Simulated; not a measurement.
# MgS: how the settings move a single-point run

How sensitive is a single-point run of MgS to its settings? A reference run comes first, then six runs with altered input. The cell is built on a prototype (CsCl type) and needn't be the phase found in nature.

Computed with an electronic-structure code (reference: DFT, PBEsol, plane waves, PAW, unless a step's input says otherwise).

1 further run of the same task is left out (it didn't finish).

## (1) The starting structure

Symmetry: Pm-3m, No. 221, cubic system. The conventional cell has a = 3.263 Å, b = 3.263 Å, c = 3.263 Å, α = 90.00°, β = 90.00°, γ = 90.00°. Mg (site symmetry m-3m) has 8 S at 2.83 Å as nearest neighbours. S (site symmetry m-3m) is surrounded by 8 Mg at 2.83 Å.

As a file:

```cif
data_structure
_symmetry_space_group_name_H-M 'P 1'
_symmetry_Int_Tables_number 1
_cell_length_a 3.2628
_cell_length_b 3.2628
_cell_length_c 3.2628
_cell_angle_alpha 90.000
_cell_angle_beta 90.000
_cell_angle_gamma 90.000
_cell_volume 34.74
loop_
_atom_site_label
_atom_site_type_symbol
_atom_site_fract_x
_atom_site_fract_y
_atom_site_fract_z
_atom_site_occupancy
Mg1 Mg 0.00000 0.00000 0.00000 1
S1 S 0.50000 0.50000 0.50000 1
```

## (2) Baseline

input.yaml

```yaml
crystal:
  lattice:
    - [3.2628174072, 0.0, 0.0]
    - [0.0, 3.2628174072, 0.0]
    - [0.0, 0.0, 3.2628174072]
  atoms:
    - { symbol: Mg, position: [0.0, 0.0, 0.0] }
    - { symbol: S, position: [0.5, 0.5, 0.5] }
kpoints:
  mp_grid: { grid: [6, 6, 6] }
hamiltonian:
  xc: pbesol
scf:
  occupations: { method: fermi_dirac, width: 0.02 }
  n_extra_bands: 4
output:
  forces: true
  stress: true
  eigenvalues: true
```

The run is started by

```sh
> dft run input.yaml --threads 4 --pin off --max-ram 3686MiB --backend cpu --events-out ev --progress --plain --runs-dir out
```

Standard output, shortened:

```text
Warning: RAYON_NUM_THREADS=4 ignored (pool sized by the plan → 4); use --threads N
scf.n_extra_bands = 4 over 8 filled bands (N_el = 16.0): the run solves 12 bands
[...]
Pseudopotentials: kind: paw
Pseudopotential: Mg, paw, valence charge 10, recommended cutoff 420 eV (normal), Mg.paw
Pseudopotential: S, paw, valence charge 6, recommended cutoff 420 eV (normal), S.paw
Functional definition: PBEsol
[...]
Crystal: 2 atoms, lattice volume = 34.736 Å³
Basis set: ecut = 420 eV, 691 PW (Γ), exchange–correlation on 48×48×48 points (8 copies of the dense FFT grid, shifted against one another)
Bands: 12, of which v1, the nominal top of the filled ones, is band 8 counted from 1 (7 counted from 0)
Symmetry: 48 space group operations
Space group: Pm-3m (ITA 221), of the structure as read, at distance tolerance 3.3e-5 Å
k-points: 20 of 216
[...]
SCF iter   1: F=—  HF=-2798.714596 eV  |F-HF|=—  |Δ(HF+E_count)|=         —  Δρ=2.82e-3  dr2=3.24e-3  ethr=1.77e-3  ⟨swp⟩=6.5  Hψ=1462  notcnv=0
[...]
SCF iter   8: F=-2798.712462 eV  HF=-2798.712462 eV  |F-HF|=9.08e-9  |Δ(HF+E_count)|=   1.34e-7  Δρ=4.21e-6  dr2=1.20e-8  ethr=6.25e-10  ⟨swp⟩=3.3  Hψ=840  notcnv=0
[...]
SCF converged after 8 iterations
Free energy (F): -2798.712462 eV
[...]
E sigma→0 (E₀):  -2798.711477 eV
Entropy (-TS):   -0.001970 eV (-0.985 meV/atom)
Fermi energy:    8.001553 eV
[...]
--- Forces (eV/Å), atoms counted from 1 ---
  atom   1  Mg    -0.00000000     0.00000000     0.00000000
  atom   2  S      0.00000000     0.00000000    -0.00000000
[...]
--- Stress (GPa, compression-positive) ---
       -1.603896       0.000000       0.000000
       -0.000000      -1.603896       0.000000
        0.000000       0.000000      -1.603896
  P = ⅓ Tr σ = -1.6039 GPa (-16.039 kbar)
--- Band table (eV; the first three rows and the last of 20) ---
  k-point 0: bands = ["-68.2160", "-35.1504", "-35.1504", "-35.1504", "-5.9745", "6.7208", "6.7208", "6.7208", "8.8698", "12.3189", "12.3189", "20.5649"]
[...]
```

It took 0.55 s on 4 threads of Arm Neoverse N1, shared host; peak memory 0.26 GiB.

## (3) Changing settings: xc r2scan

Edit input.yaml of step 2 so:

```diff
@@ -11,3 +11,3 @@
 hamiltonian:
-  xc: pbesol
+  xc: r2scan
 scf:
```

The run is started by

```sh
> dft run input.yaml --threads 4 --pin off --max-ram 3686MiB --backend cpu --events-out ev --progress --plain --runs-dir out
```

Standard output, shortened:

```text
Warning: RAYON_NUM_THREADS=4 ignored (pool sized by the plan → 4); use --threads N
scf.n_extra_bands = 4 over 8 filled bands (N_el = 16.0): the run solves 12 bands
[...]
[... 1 set-up line as earlier in the session ...]
Pseudopotential: Mg, paw, valence charge 10, recommended cutoff 500 eV (meta_gga), Mg.paw
Pseudopotential: S, paw, valence charge 6, recommended cutoff 500 eV (meta_gga), S.paw
Functional definition: r2SCAN
[...]
Crystal: 2 atoms, lattice volume = 34.736 Å³
Basis set: ecut = 500 eV, 895 PW (Γ), exchange–correlation on 96×96×96 points (64 copies of the dense FFT grid, shifted against one another)
Bands: 12, of which v1, the nominal top of the filled ones, is band 8 counted from 1 (7 counted from 0)
[... 2 set-up lines as earlier in the session ...]
k-points: 20 of 216
[...]
SCF iter   1: F=—  HF=-2834.096676 eV  |F-HF|=—  |Δ(HF+E_count)|=         —  Δρ=8.89e-3  dr2=2.85e-2  dr2_τ=7.18e-3  ethr=1.77e-3  ⟨swp⟩=6.4  Hψ=1528  notcnv=0
[...]
SCF iter   6: F=-2834.159239 eV  HF=-2834.159239 eV  |F-HF|=1.35e-9  |Δ(HF+E_count)|=   4.39e-7  Δρ=5.81e-6  dr2=8.98e-9  dr2_τ=8.07e-10  ethr=6.25e-10  ⟨swp⟩=5.3  Hψ=1103  notcnv=0
[...]
SCF converged after 6 iterations
Free energy (F): -2834.159239 eV
[...]
E sigma→0 (E₀):  -2834.159103 eV
Entropy (-TS):   -0.000272 eV (-0.136 meV/atom)
Fermi energy:    8.153293 eV
[...]
--- Forces (eV/Å), atoms counted from 1 ---
  atom   1  Mg    -0.00000000     0.00000000     0.00000000
  atom   2  S      0.00000000     0.00000000    -0.00000000
[...]
--- Stress (GPa, compression-positive) ---
       -0.107959       0.000000       0.000000
        0.000000      -0.107959       0.000000
        0.000000       0.000000      -0.107959
  P = ⅓ Tr σ = -0.1080 GPa (-1.080 kbar)
--- Band table (eV; the first three rows and the last of 20) ---
  k-point 0: bands = ["-71.7998", "-36.8913", "-36.8913", "-36.8913", "-6.5712", "6.6569", "6.6569", "6.6569", "9.6758", "12.9142", "12.9142", "21.6798"]
[...]
```

Wall time 1 s (4 threads of Arm Neoverse N1, shared host); peak memory 0.33 GiB.

After a change of functional the difference of the totals has no physical meaning; the pressure goes from -1.6 to -0.1 GPa and the mesh shows a spacing of 0.11 eV at the Fermi level, which on a coarse mesh need not be a gap. At this fixed cell a higher pressure means that this functional prefers a larger volume than the reference.

## (4) Changed: mp_grid.shift [0.5, 0.5, 0.5]

Edit input.yaml of step 2 so:

```diff
@@ -9,3 +9,3 @@
 kpoints:
-  mp_grid: { grid: [6, 6, 6] }
+  mp_grid: { grid: [6, 6, 6], shift: [0.5, 0.5, 0.5] }
 hamiltonian:
```

The run is started by

```sh
> dft run input.yaml --threads 4 --pin off --max-ram 3686MiB --backend cpu --events-out ev --progress --plain --runs-dir out
```

Standard output, shortened:

```text
Warning: RAYON_NUM_THREADS=4 ignored (pool sized by the plan → 4); use --threads N
scf.n_extra_bands = 4 over 8 filled bands (N_el = 16.0): the run solves 12 bands
[...]
[... 4 set-up lines as earlier in the session ...]
[...]
Crystal: 2 atoms, lattice volume = 34.736 Å³
Basis set: ecut = 420 eV, 691 PW (Γ), exchange–correlation on 48×48×48 points (8 copies of the dense FFT grid, shifted against one another)
Bands: 12, of which v1, the nominal top of the filled ones, is band 8 counted from 1 (7 counted from 0)
[... 2 set-up lines as earlier in the session ...]
k-points: 10 of 216
[...]
SCF iter   1: F=—  HF=-2798.722911 eV  |F-HF|=—  |Δ(HF+E_count)|=         —  Δρ=2.37e-3  dr2=2.38e-3  ethr=1.77e-3  ⟨swp⟩=7.2  Hψ=778  notcnv=0
[...]
SCF iter   6: F=-2798.722000 eV  HF=-2798.722000 eV  |F-HF|=2.78e-9  |Δ(HF+E_count)|=   1.80e-8  Δρ=2.46e-6  dr2=4.01e-9  ethr=3.70e-10  ⟨swp⟩=2.9  Hψ=400  notcnv=0
[...]
SCF converged after 6 iterations
Free energy (F): -2798.722000 eV
[...]
E sigma→0 (E₀):  -2798.722000 eV
Entropy (-TS):   -0.000000 eV (-0.000 meV/atom)
Fermi energy:    8.070773 eV
[...]
--- Forces (eV/Å), atoms counted from 1 ---
  atom   1  Mg     0.00000000    -0.00000000     0.00000000
  atom   2  S      0.00000000    -0.00000000     0.00000000
[...]
--- Stress (GPa, compression-positive) ---
       -0.974219       0.000000       0.000000
        0.000000      -0.974219       0.000000
        0.000000       0.000000      -0.974219
  P = ⅓ Tr σ = -0.9742 GPa (-9.742 kbar)
--- Band table (eV; the first three rows and the last of 10) ---
  k-point 0: bands = ["-68.3321", "-35.2665", "-35.2664", "-35.2664", "-5.7181", "5.8298", "6.3567", "6.3567", "10.2042", "13.1166", "13.1166", "18.3355"]
[...]
```

Wall time 0.46 s (4 threads of Arm Neoverse N1, shared host); peak memory 0.26 GiB.

Changing the k-point mesh moves the energy by -4.8 meV/atom, and the pressure goes from -1.6 to -1.0 GPa and a gap of 0.61 eV opens on the mesh. The energy is not variational in the mesh, so the sign tells nothing. A gap read on a mesh depends on which points the mesh holds, and a coarse mesh shifts the density too.

## (5) Variant: mp_grid.grid [2, 2, 2]

Edit input.yaml of step 2 so:

```diff
@@ -9,3 +9,3 @@
 kpoints:
-  mp_grid: { grid: [6, 6, 6] }
+  mp_grid: { grid: [2, 2, 2] }
 hamiltonian:
```

The run is started by

```sh
> dft run input.yaml --threads 4 --pin off --max-ram 3686MiB --backend cpu --events-out ev --progress --plain --runs-dir out
```

Standard output, shortened:

```text
Warning: RAYON_NUM_THREADS=4 ignored (pool sized by the plan → 4); use --threads N
scf.n_extra_bands = 4 over 8 filled bands (N_el = 16.0): the run solves 12 bands
[...]
[... 4 set-up lines as earlier in the session ...]
[...]
Crystal: 2 atoms, lattice volume = 34.736 Å³
Basis set: ecut = 420 eV, 691 PW (Γ), exchange–correlation on 48×48×48 points (8 copies of the dense FFT grid, shifted against one another)
Bands: 12, of which v1, the nominal top of the filled ones, is band 8 counted from 1 (7 counted from 0)
[... 2 set-up lines as earlier in the session ...]
k-points: 4 of 8
[...]
SCF iter   1: F=—  HF=-2796.987304 eV  |F-HF|=—  |Δ(HF+E_count)|=         —  Δρ=1.88e-2  dr2=2.58e-1  ethr=1.77e-3  ⟨swp⟩=6.0  Hψ=289  notcnv=0
[...]
SCF iter  11: F=-2796.888730 eV  HF=-2796.888730 eV  |F-HF|=1.19e-9  |Δ(HF+E_count)|=   3.13e-8  Δρ=2.33e-6  dr2=1.71e-9  ethr=6.25e-10  ⟨swp⟩=4.0  Hψ=141  notcnv=0
[...]
SCF converged after 11 iterations
Free energy (F): -2796.888730 eV
[...]
E sigma→0 (E₀):  -2796.885333 eV
Entropy (-TS):   -0.006795 eV (-3.397 meV/atom)
Fermi energy:    7.732123 eV
[...]
--- Forces (eV/Å), atoms counted from 1 ---
  atom   1  Mg     0.00000000    -0.00000000    -0.00000000
  atom   2  S      0.00000000    -0.00000000     0.00000000
[...]
--- Stress (GPa, compression-positive) ---
        1.465195       0.000000       0.000000
        0.000000       1.465195       0.000000
        0.000000       0.000000       1.465195
  P = ⅓ Tr σ = 1.4652 GPa (14.652 kbar)
--- Band table (eV) ---
  k-point 0: bands = ["-67.5468", "-34.4892", "-34.4892", "-34.4892", "-6.3056", "6.3877", "6.3877", "6.3877", "8.8215", "12.2399", "12.2399", "20.5632"]
[...]
```

Wall time 0.47 s (4 threads of Arm Neoverse N1, shared host); peak memory 0.25 GiB.

Changing the k-point mesh moves the energy by +911.9 meV/atom, and the pressure goes from -1.6 to 1.5 GPa and the mesh shows a spacing of 0.11 eV at the Fermi level, which on a coarse mesh need not be a gap. The energy is not variational in the mesh, so the sign tells nothing. A gap read on a mesh depends on which points the mesh holds, and a coarse mesh shifts the density too.

## (6) Changed: preconditioner kerker

Edit input.yaml of step 2 so:

```diff
@@ -15,2 +15,3 @@
   n_extra_bands: 4
+  mixing: { preconditioner: kerker }
 output:
```

The run is started by

```sh
> dft run input.yaml --threads 4 --pin off --max-ram 3686MiB --backend cpu --events-out ev --progress --plain --runs-dir out
```

Standard output, shortened:

```text
Warning: RAYON_NUM_THREADS=4 ignored (pool sized by the plan → 4); use --threads N
scf.n_extra_bands = 4 over 8 filled bands (N_el = 16.0): the run solves 12 bands
[...]
[... 4 set-up lines as earlier in the session ...]
[...]
Crystal: 2 atoms, lattice volume = 34.736 Å³
Basis set: ecut = 420 eV, 691 PW (Γ), exchange–correlation on 48×48×48 points (8 copies of the dense FFT grid, shifted against one another)
Bands: 12, of which v1, the nominal top of the filled ones, is band 8 counted from 1 (7 counted from 0)
[... 2 set-up lines as earlier in the session ...]
k-points: 20 of 216
[...]
SCF iter   1: F=—  HF=-2798.714596 eV  |F-HF|=—  |Δ(HF+E_count)|=         —  Δρ=2.82e-3  dr2=3.24e-3  ethr=1.77e-3  ⟨swp⟩=6.5  Hψ=1462  notcnv=0
[...]
SCF iter   6: F=-2798.712462 eV  HF=-2798.712462 eV  |F-HF|=2.55e-8  |Δ(HF+E_count)|=   3.58e-6  Δρ=1.52e-5  dr2=9.42e-8  ethr=6.25e-10  ⟨swp⟩=4.0  Hψ=932  notcnv=0
[...]
SCF converged after 6 iterations
Free energy (F): -2798.712462 eV
[...]
E sigma→0 (E₀):  -2798.711477 eV
Entropy (-TS):   -0.001970 eV (-0.985 meV/atom)
Fermi energy:    8.001504 eV
[...]
--- Forces (eV/Å), atoms counted from 1 ---
  atom   1  Mg    -0.00000000    -0.00000000    -0.00000000
  atom   2  S      0.00000000     0.00000000    -0.00000000
[...]
--- Stress (GPa, compression-positive) ---
       -1.604201       0.000000       0.000000
        0.000000      -1.604201       0.000000
        0.000000       0.000000      -1.604201
  P = ⅓ Tr σ = -1.6042 GPa (-16.042 kbar)
--- Band table (eV; the first three rows and the last of 20) ---
  k-point 0: bands = ["-68.2168", "-35.1512", "-35.1512", "-35.1512", "-5.9745", "6.7207", "6.7207", "6.7207", "8.8696", "12.3189", "12.3189", "20.5647"]
[...]
```

Run time: 0.53 s. Hardware: 4 threads of Arm Neoverse N1, shared host; peak memory 0.26 GiB.

Same state: the changed mixing leaves the energy within 0.5 meV/atom. Cost: 6 SCF cycles against 8.

## (7) Changing settings: mixing.beta 0.05

Edit input.yaml of step 2 so:

```diff
@@ -15,2 +15,4 @@
   n_extra_bands: 4
+  mixing: { beta: 0.05 }
+  max_iter: 54
 output:
```

The run is started by

```sh
> dft run input.yaml --threads 4 --pin off --max-ram 3686MiB --backend cpu --events-out ev --progress --plain --runs-dir out
```

Standard output, shortened:

```text
Warning: RAYON_NUM_THREADS=4 ignored (pool sized by the plan → 4); use --threads N
scf.n_extra_bands = 4 over 8 filled bands (N_el = 16.0): the run solves 12 bands
[...]
[... 4 set-up lines as earlier in the session ...]
[...]
Crystal: 2 atoms, lattice volume = 34.736 Å³
Basis set: ecut = 420 eV, 691 PW (Γ), exchange–correlation on 48×48×48 points (8 copies of the dense FFT grid, shifted against one another)
Bands: 12, of which v1, the nominal top of the filled ones, is band 8 counted from 1 (7 counted from 0)
[... 2 set-up lines as earlier in the session ...]
k-points: 20 of 216
[...]
SCF iter   1: F=—  HF=-2798.714596 eV  |F-HF|=—  |Δ(HF+E_count)|=         —  Δρ=2.82e-3  dr2=3.24e-3  ethr=1.77e-3  ⟨swp⟩=6.5  Hψ=1462  notcnv=0
[...]
SCF iter  12: F=-2798.712462 eV  HF=-2798.712462 eV  |F-HF|=3.25e-8  |Δ(HF+E_count)|=   4.32e-7  Δρ=2.04e-5  dr2=7.38e-8  ethr=6.25e-10  ⟨swp⟩=4.7  Hψ=1204  notcnv=0
[...]
SCF converged after 12 iterations
Free energy (F): -2798.712462 eV
[...]
E sigma→0 (E₀):  -2798.711476 eV
Entropy (-TS):   -0.001970 eV (-0.985 meV/atom)
Fermi energy:    8.001501 eV
[...]
--- Forces (eV/Å), atoms counted from 1 ---
  atom   1  Mg    -0.00000000    -0.00000000    -0.00000000
  atom   2  S      0.00000000    -0.00000000    -0.00000000
[...]
--- Stress (GPa, compression-positive) ---
       -1.604067       0.000000       0.000000
       -0.000000      -1.604067      -0.000000
        0.000000      -0.000000      -1.604067
  P = ⅓ Tr σ = -1.6041 GPa (-16.041 kbar)
--- Band table (eV; the first three rows and the last of 20) ---
  k-point 0: bands = ["-68.2161", "-35.1504", "-35.1504", "-35.1504", "-5.9745", "6.7207", "6.7207", "6.7207", "8.8697", "12.3189", "12.3189", "20.5648"]
[...]
```

Wall time 0.64 s (4 threads of Arm Neoverse N1, shared host); peak memory 0.26 GiB.

Same state: the changed mixing leaves the energy within 0.5 meV/atom. Cost: 12 SCF cycles against 8.

## (8) Changing settings: mp_grid.grid [4, 4, 4]

Edit input.yaml of step 2 so:

```diff
@@ -9,3 +9,3 @@
 kpoints:
-  mp_grid: { grid: [6, 6, 6] }
+  mp_grid: { grid: [4, 4, 4] }
 hamiltonian:
```

The run is started by

```sh
> dft run input.yaml --threads 4 --pin off --max-ram 3686MiB --backend cpu --events-out ev --progress --plain --runs-dir out
```

Standard output, shortened:

```text
Warning: RAYON_NUM_THREADS=4 ignored (pool sized by the plan → 4); use --threads N
scf.n_extra_bands = 4 over 8 filled bands (N_el = 16.0): the run solves 12 bands
[...]
[... 4 set-up lines as earlier in the session ...]
[...]
Crystal: 2 atoms, lattice volume = 34.736 Å³
Basis set: ecut = 420 eV, 691 PW (Γ), exchange–correlation on 48×48×48 points (8 copies of the dense FFT grid, shifted against one another)
Bands: 12, of which v1, the nominal top of the filled ones, is band 8 counted from 1 (7 counted from 0)
[... 2 set-up lines as earlier in the session ...]
k-points: 10 of 64
[...]
SCF iter   1: F=—  HF=-2798.631962 eV  |F-HF|=—  |Δ(HF+E_count)|=         —  Δρ=1.99e-3  dr2=7.74e-4  ethr=1.77e-3  ⟨swp⟩=6.2  Hψ=736  notcnv=0
[...]
SCF iter   6: F=-2798.631168 eV  HF=-2798.631168 eV  |F-HF|=2.92e-8  |Δ(HF+E_count)|=   2.65e-7  Δρ=7.78e-6  dr2=3.91e-8  ethr=6.25e-10  ⟨swp⟩=2.9  Hψ=407  notcnv=0
[...]
SCF converged after 6 iterations
Free energy (F): -2798.631168 eV
[...]
E sigma→0 (E₀):  -2798.631166 eV
Entropy (-TS):   -0.000004 eV (-0.002 meV/atom)
Fermi energy:    8.046704 eV
[...]
--- Forces (eV/Å), atoms counted from 1 ---
  atom   1  Mg    -0.00000000     0.00000000    -0.00000000
  atom   2  S      0.00000000    -0.00000000     0.00000000
[...]
--- Stress (GPa, compression-positive) ---
       -1.214448      -0.000000       0.000000
       -0.000000      -1.214448       0.000000
        0.000000       0.000000      -1.214448
  P = ⅓ Tr σ = -1.2144 GPa (-12.144 kbar)
--- Band table (eV; the first three rows and the last of 10) ---
  k-point 0: bands = ["-68.2327", "-35.1673", "-35.1673", "-35.1673", "-5.9508", "6.7436", "6.7436", "6.7436", "8.8792", "12.3271", "12.3271", "20.5698"]
[...]
```

Wall time 0.45 s (4 threads of Arm Neoverse N1, shared host); peak memory 0.26 GiB.

Changing the k-point mesh moves the energy by +40.6 meV/atom, and the pressure goes from -1.6 to -1.2 GPa and a gap of 0.40 eV opens on the mesh. Sampling errors of the energy have no fixed sign. A gap read on a mesh depends on which points the mesh holds, and a coarse mesh shifts the density too.

## (9) All runs together

| run | ending | energy change | pressure (GPa) | gap (eV) | force (eV/Å) | cycles | time |
| --- | --- | --- | --- | --- | --- | --- | --- |
| reference | converged | 0 | -1.6 | 0.00 | 0.00 | 8 | 0.55 s |
| 1: xc r2scan | converged | not comparable | -0.1 | 0.11 | 0.00 | 6 | 1 s |
| 2: mp_grid.shift [0.5, 0.5, 0.5] | converged | -4.8 meV/atom | -1.0 | 0.61 | 0.00 | 6 | 0.46 s |
| 3: mp_grid.grid [2, 2, 2] | converged | +911.9 meV/atom | 1.5 | 0.11 | 0.00 | 11 | 0.47 s |
| 4: preconditioner kerker | converged | 0.0 meV/atom | -1.6 | 0.00 | 0.00 | 6 | 0.53 s |
| 5: mixing.beta 0.05 | converged | 0.0 meV/atom | -1.6 | 0.00 | 0.00 | 12 | 0.64 s |
| 6: mp_grid.grid [4, 4, 4] | converged | +40.6 meV/atom | -1.2 | 0.40 | 0.00 | 6 | 0.45 s |

Residual by cycle in the longest SCF loop of each run; runs are numbered as in the table. The quantity is the density residual dr2, in eV.

| cycle | reference | run 1 | run 2 | run 3 | run 4 | run 5 | run 6 |
| --- | --- | --- | --- | --- | --- | --- | --- |
| 1 | 0.00324 | 0.0285 | 0.00238 | 0.258 | 0.00324 | 0.00324 | 7.7e-4 |
| 2 | 3.0e-4 | 0.00383 | 4.6e-4 | 0.0381 | 0.00269 | 0.00527 | 5.4e-4 |
| 3 | 1.4e-4 | 1.7e-4 | 3.5e-5 | 0.0273 | 7.8e-4 | 0.00597 | 2.2e-4 |
| 4 | 5.7e-5 | 4.1e-6 | 1.9e-6 | 0.00679 | 1.0e-5 | 0.00573 | 7.2e-6 |
| 5 | 3.9e-5 | 1.9e-7 | 5.9e-8 | 0.00765 | 1.5e-5 | 0.00571 | 8.5e-7 |
| 6 | 1.1e-5 | 9.0e-9 | 4.0e-9 | 3.4e-4 | 9.4e-8 | 0.00568 | 3.9e-8 |
| 7 | 6.3e-7 | - | - | 1.1e-4 | - | 0.00577 | - |
| 8 | 1.2e-8 | - | - | 2.2e-5 | - | 0.00349 | - |
| 9 | - | - | - | 8.9e-7 | - | 1.6e-4 | - |
| 10 | - | - | - | 1.1e-7 | - | 7.5e-5 | - |
| 11 | - | - | - | 1.7e-9 | - | 1.1e-5 | - |
| 12 | - | - | - | - | - | 7.4e-8 | - |

**Reading.** Of the converged runs whose energies compare with the reference's, «mp_grid.grid [2, 2, 2]» moves the energy most (+911.9 meV/atom).
